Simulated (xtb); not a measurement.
# SnF4 (SMILES [F][Sn]([F])([F])[F]): GFN2-xTB, part 2 of 2

xtb 6.7.1.

## 3. The distorted shape

mol.coord

```
$coord
     -0.510692816002     -0.002424518618      0.184800097179  sn
     -0.490888486216     -0.039104102697      3.803965776540  f
      3.405021914918      0.020805884632     -1.226394460360  f
     -2.230192411321      2.959135366634     -0.985998620594  f
     -2.216170643476     -2.950548451124     -1.040120376803  f
$end
```

Launch:

```
xtb mol.coord --json --chrg 0 --grad --gfn 2 > out.txt
```

Output:

```text
* xtb version 6.7.1
   ID    Z sym.   atoms
    1   50 sn     1
    2    9 f      2-5

           -------------------------------------------------
          |                Calculation Setup                |
           -------------------------------------------------

          program call               : xtb mol.coord --json --chrg 0 --grad --gfn 2
          coordinate file            : mol.coord
          omp threads                :                     1

           -------------------------------------------------
          |                 G F N 2 - x T B                 |
           -------------------------------------------------

      * Hamiltonian:
        H0-scaling (s, p, d)           1.850000    2.230000    2.230000
        zeta-weighting                 0.500000
      * Dispersion:
        s8                             2.700000
        a1                             0.520000
        a2                             5.000000
        s9                             5.000000
      * Repulsion:
        kExp                           1.500000    1.000000
        rExp                           1.000000
      * Coulomb:
        alpha                          2.000000
        third order                    shell-resolved
        anisotropic                    true
        a3                             3.000000
        a5                             4.000000
        cn-shift                       1.200000
        cn-exp                         4.000000
        max-rad                        5.000000

          ...................................................
          :                      SETUP                      :
          :.................................................:
          :  # basis functions                  26          :
          :  # atomic orbitals                  25          :
          :  # shells                           11          :
          :  # electrons                        32          :
          :  max. iterations                   250          :
          :  Hamiltonian                  GFN2-xTB          :
          :  restarted?                      false          :
          :  GBSA solvation                  false          :
          :  PC potential                    false          :
          :  electronic temp.          300.0000000     K    :
          :  accuracy                    1.0000000          :
          :  -> integral cutoff          0.2500000E+02      :
          :  -> integral neglect         0.1000000E-07      :
          :  -> SCF convergence          0.1000000E-05 Eh   :
          :  -> wf. convergence          0.1000000E-03 e    :
          :  Broyden damping             0.4000000          :
          :  net charge                          0          :
          :  unpaired electrons                  0          :
          ...................................................

 iter      E             dE          RMSdq      gap      omega  full diag
   1    -15.8725510 -0.158726E+02  0.175E+01    2.30       0.0  T
   2    -16.8185499 -0.945999E+00  0.169E+01   15.67       1.0  T
   3    -20.5520282 -0.373348E+01  0.709E+00    3.29       1.0  T
   4    -21.0283819 -0.476354E+00  0.424E+00    2.25       1.0  T
   5    -21.0310194 -0.263749E-02  0.350E+00    2.46       1.0  T
   6    -21.0735515 -0.425321E-01  0.127E+00    2.52       1.0  T
   7    -21.0807392 -0.718777E-02  0.927E-01    2.28       1.0  T
   8    -21.0804776  0.261650E-03  0.846E-01    2.27       1.0  T
   9    -21.0841637 -0.368617E-02  0.370E-01    2.33       1.0  T
  10    -21.0844115 -0.247758E-03  0.199E-01    2.31       1.0  T
  11    -21.0844984 -0.868794E-04  0.510E-02    2.31       1.0  T
  12    -21.0845083 -0.995474E-05  0.597E-03    2.31       7.5  T
  13    -21.0845087 -0.395949E-06  0.248E-03    2.31      18.1  T
  14    -21.0845087 -0.382303E-08  0.145E-03    2.31      30.9  T
  15    -21.0845087  0.326065E-09  0.214E-04    2.31     208.9  T
  16    -21.0845087 -0.382538E-09  0.198E-04    2.31     226.3  T

   *** convergence criteria satisfied after 16 iterations ***

         #    Occupation            Energy/Eh            Energy/eV
      -------------------------------------------------------------
         1        2.0000           -0.9707626             -26.4158
       ...           ...                  ...                  ...
        10        2.0000           -0.5697415             -15.5035
        11        2.0000           -0.5643438             -15.3566
        12        2.0000           -0.5643260             -15.3561
        13        2.0000           -0.5640514             -15.3486
        14        2.0000           -0.5415681             -14.7368
        15        2.0000           -0.5305094             -14.4359
        16        2.0000           -0.5305085             -14.4359 (HOMO)
        17                         -0.4457077             -12.1283 (LUMO)
        18                         -0.1800051              -4.8982
        19                         -0.1791994              -4.8763
        20                         -0.1790980              -4.8735
        21                         -0.1602849              -4.3616
       ...                                ...                  ...
        25                          0.2912201               7.9245
      -------------------------------------------------------------
                  HL-Gap            0.0848008 Eh            2.3075 eV
             Fermi-level           -0.4881081 Eh          -13.2821 eV

 SCC (total)                   0 d,  0 h,  0 min,  0.004 sec
 SCC setup                      ...        0 min,  0.000 sec (  1.771%)
 Dispersion                     ...        0 min,  0.000 sec (  0.596%)
 classical contributions        ...        0 min,  0.000 sec (  0.302%)
 integral evaluation            ...        0 min,  0.000 sec ( 13.152%)
 iterations                     ...        0 min,  0.002 sec ( 63.939%)
 molecular gradient             ...        0 min,  0.001 sec ( 18.681%)
 printout                       ...        0 min,  0.000 sec (  1.248%)

         :::::::::::::::::::::::::::::::::::::::::::::::::::::
         ::                     SUMMARY                     ::
         :::::::::::::::::::::::::::::::::::::::::::::::::::::
         :: total energy             -21.079394926111 Eh    ::
         :: gradient norm              0.052966956433 Eh/a0 ::
         :: HOMO-LUMO gap              2.307546657306 eV    ::
         ::.................................................::
         :: SCC energy               -21.084507794429 Eh    ::
         :: -> isotropic ES           -0.008976993875 Eh    ::
         :: -> anisotropic ES          0.001120562011 Eh    ::
         :: -> anisotropic XC         -0.005899912388 Eh    ::
         :: -> dispersion             -0.002271576201 Eh    ::
         :: repulsion energy           0.005112868319 Eh    ::
         :: add. restraining           0.000000000000 Eh    ::
         :: total charge               0.000000000000 e     ::
         :::::::::::::::::::::::::::::::::::::::::::::::::::::

           -------------------------------------------------
          |                Property Printout                |
           -------------------------------------------------

    * Orbital Energies and Occupations

         #    Occupation            Energy/Eh            Energy/eV
      -------------------------------------------------------------
         1        2.0000           -0.9707626             -26.4158
       ...           ...                  ...                  ...
         4        2.0000           -0.8317639             -22.6334
         5        2.0000           -0.7725087             -21.0210
         6        2.0000           -0.5809483             -15.8084
         7        2.0000           -0.5809350             -15.8080
         8        2.0000           -0.5761911             -15.6790
         9        2.0000           -0.5697639             -15.5041
        10        2.0000           -0.5697415             -15.5035
        11        2.0000           -0.5643438             -15.3566
        12        2.0000           -0.5643260             -15.3561
        13        2.0000           -0.5640514             -15.3486
        14        2.0000           -0.5415681             -14.7368
        15        2.0000           -0.5305094             -14.4359
        16        2.0000           -0.5305085             -14.4359 (HOMO)
        17                         -0.4457077             -12.1283 (LUMO)
        18                         -0.1800051              -4.8982
        19                         -0.1791994              -4.8763
        20                         -0.1790980              -4.8735
        21                         -0.1602849              -4.3616
        22                         -0.1602152              -4.3597
        23                          0.1777611               4.8371
        24                          0.2910582               7.9201
        25                          0.2912201               7.9245
      -------------------------------------------------------------
                  HL-Gap            0.0848008 Eh            2.3075 eV
             Fermi-level           -0.4881081 Eh          -13.2821 eV

     #   Z          covCN         q      C6AA      α(0)
     1  50 sn       2.782     0.680   358.783    37.445
     2   9 f        0.710    -0.158    10.820     3.884
     3   9 f        0.654    -0.206    11.325     3.972
     4   9 f        0.710    -0.158    10.820     3.884
     5   9 f        0.710    -0.158    10.821     3.884

 Mol. C6AA /au·bohr⁶  :        987.335046
 Mol. C8AA /au·bohr⁸  :      69040.755807
 Mol. α(0) /au        :         53.069396

Wiberg/Mayer (AO) data.
largest (>0.10) Wiberg bond orders for each atom

 ---------------------------------------------------------------------------
     #   Z sym  total        # sym  WBO       # sym  WBO       # sym  WBO
 ---------------------------------------------------------------------------
     1  50 sn   3.046 --     4 f    0.781     2 f    0.781     5 f    0.781
                             3 f    0.702
     2   9 f    1.312 --     1 sn   0.781     3 f    0.177     5 f    0.177
                             4 f    0.176
     3   9 f    1.234 --     1 sn   0.702     4 f    0.178     2 f    0.177
                             5 f    0.177
     4   9 f    1.312 --     1 sn   0.781     3 f    0.178     5 f    0.176
                             2 f    0.176
     5   9 f    1.312 --     1 sn   0.781     3 f    0.177     2 f    0.177
                             4 f    0.176
 ---------------------------------------------------------------------------

Topologies differ in total number of bonds
Writing topology from bond orders to xtbtopo.mol

molecular dipole:
                 x           y           z       tot (Debye)
 q only:       -0.270      -0.001       0.098
   full:       -0.371      -0.001       0.135       1.003
molecular quadrupole (traceless):
                xx          xy          yy          xz          yz          zz
 q only:       -0.987      -0.012       0.598       0.572       0.007       0.390
  q+dip:       -0.550      -0.008       0.334       0.319       0.007       0.217
   full:       -0.986      -0.013       0.598       0.573       0.012       0.388

           -------------------------------------------------
          | TOTAL ENERGY              -21.079394926111 Eh   |
          | GRADIENT NORM               0.052966956433 Eh/α |
          | HOMO-LUMO GAP               2.307546657306 eV   |
           -------------------------------------------------

------------------------------------------------------------------------
------------------------------------------------------------------------
 total:
 * wall-time:     0 d,  0 h,  0 min,  0.011 sec
 *  cpu-time:     0 d,  0 h,  0 min,  0.011 sec
 * ratio c/w:     1.000 speedup
 SCF:
 * wall-time:     0 d,  0 h,  0 min,  0.004 sec
 *  cpu-time:     0 d,  0 h,  0 min,  0.004 sec
 * ratio c/w:     1.000 speedup
```

Standard error:

```text
normal termination of xtb
```

Wall time 0.034 s (1 thread of AMD EPYC 9R45 (Zen 5), shared host).

## 4. Results

The summary covers parts 1 to 2.

At GFN2-xTB:

| quantity | value |
| --- | --- |
| first shape: total energy | -21.08902 Eh |
| first shape: dipole moment | 0.01 D |
| first shape: HOMO energy | -15.18 eV |
| first shape: LUMO energy | -11.21 eV |
| first shape: HOMO–LUMO gap | 3.98 eV |
| first shape: dispersion energy | -6.08 kJ/mol |
| first shape: largest force on an atom | 0.003 eV/Å |
| first shape: mean polarisability (D4 model) | 53.0 bohr³ |
| distorted shape: total energy | -21.07939 Eh |
| distorted shape: dipole moment | 1.00 D |
| distorted shape: HOMO energy | -14.44 eV |
| distorted shape: LUMO energy | -12.13 eV |
| distorted shape: HOMO–LUMO gap | 2.31 eV |
| distorted shape: dispersion energy | -5.96 kJ/mol |
| distorted shape: largest force on an atom | 2.140 eV/Å |
| distorted shape: mean polarisability (D4 model) | 53.1 bohr³ |
| energy change with the Sn1–F3 bond stretched from 1.915 to 2.203 Å | 0.262 eV |

In words: With the Sn1–F3 bond stretched from 1.915 to 2.203 Å the energy rises by 0.26 eV (25.3 kJ/mol).
